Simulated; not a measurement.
What each level of theory costs: C12H8S, SMILES c1ccc2c(c1)sc1ccccc12, on Neoverse N1 cores, threads left to the program

The runs below are of the program on an Arm Neoverse N1 node (56 of its 64 cores, memory capped at 64 GiB); an Intel Xeon 6975P-C node (Granite Rapids, 96 cores, 192 hardware threads, 360 GiB); a node with eight NVIDIA H100 80GB cards and 96 AMD EPYC 7R13 cores; a node with four NVIDIA GB300 Max-Q cards and 144 Grace (Neoverse V2) cores; a node with four NVIDIA GB200 cards and 144 Grace (Neoverse V2) cores, one at a time and with no other job on the machine; times are wall-clock times from launch to exit, at two digits. System services beside the runs took up to 4 cores. Precision is the program's default, which works at lower precision where that pays. The program fits or factors the two-electron integrals of a Gaussian basis by default.

The first rung is HF.

Commands are shown without the flags for output files and display.

| Quantity | Value |
| --- | --- |
| atoms | 21 |
| electrons | 96 |
| basis | cc-pvtz |
| basis functions | 506 |

Input:

```yaml
crystal:
  periodic: [false, false, false]
  atoms:
    - { symbol: C, position_ang: [3.5200, -0.1500, 0.1100] }
    - { symbol: C, position_ang: [2.9900, 1.1200, -0.0700] }
    - { symbol: C, position_ang: [1.6100, 1.3100, -0.1300] }
    # ... 17 more atoms, left out here ...
    - { symbol: H, position_ang: [-1.3500, 2.2300, -0.3200] }
basis:
  gaussian: { orbitals: cc-pvtz }
hamiltonian: { xc: hf }
```

Command for every rung:

```bash
taskset -c 8-63 dft run input.yaml --backend cpu --max-ram 64GiB
```

Lines that stand in the other rungs' inputs in place of, or beside, those above:

```yaml
# PBE
hamiltonian: { xc: pbe }
# r2SCAN
hamiltonian: { xc: r2scan }
# PBE0
hamiltonian: { xc: pbe0 }
# wB97M-V
hamiltonian: { xc: { name: wB97M-V } }
# MP2
correlation: { method: mp2 }
# (no hamiltonian line)
# RPA on PBE0
hamiltonian: { xc: pbe0 }
correlation: { method: rpa }
```

```
      level  wall time  against HF  SCF iterations  threads  host memory (GiB)
        PBE      2.8 s        0.93              22       56                1.7
         HF      3.0 s         1.0              13       56                2.5
       PBE0      4.0 s         1.3              20       56                2.8
        MP2      8.6 s         2.9              21       56                3.2
    wB97M-V      9.2 s         3.1              19       56                3.7
RPA on PBE0       10 s         3.5              25       56                3.5
```

SCF iterations count the mean-field evaluations of all starts and steps, without the stability tests. Correlated methods freeze the cores.

The same inputs on other machines (Xeon 6975P-C cores, threads left to the program: dft run input.yaml --backend cpu; 1 × H100: dft run input.yaml --backend cuda --devices 1; 1 × GB300: dft run input.yaml --backend cuda --devices 1; 1 × GB200: dft run input.yaml --backend cuda --devices 1):

| level | Xeon 6975P-C cores | 1 × H100 | 1 × GB300 | 1 × GB200 |
| --- | --- | --- | --- | --- |
| HF | 1.7 s | 2.4 s | 3.2 s | 2.0 s |
| MP2 | 4.3 s | 3.0 s | 5.3 s | 3.0 s |
| PBE | 1.2 s | 2.6 s | 4.1 s | 2.9 s |
| PBE0 | 1.9 s | 2.5 s | 4.6 s | 2.7 s |
| RPA on PBE0 | 4.5 s | 4.2 s |  | 4.0 s |
| r2SCAN | 1.8 s | 2.9 s | 6.7 s | 3.2 s |
| wB97M-V | 3.6 s | 3.6 s | 10 s | 3.8 s |

Q: How long does r2SCAN take on Neoverse N1 cores, threads left to the program?

A: 4.9 s, 1.7 times the first rung; peak host memory 2.0 GiB.
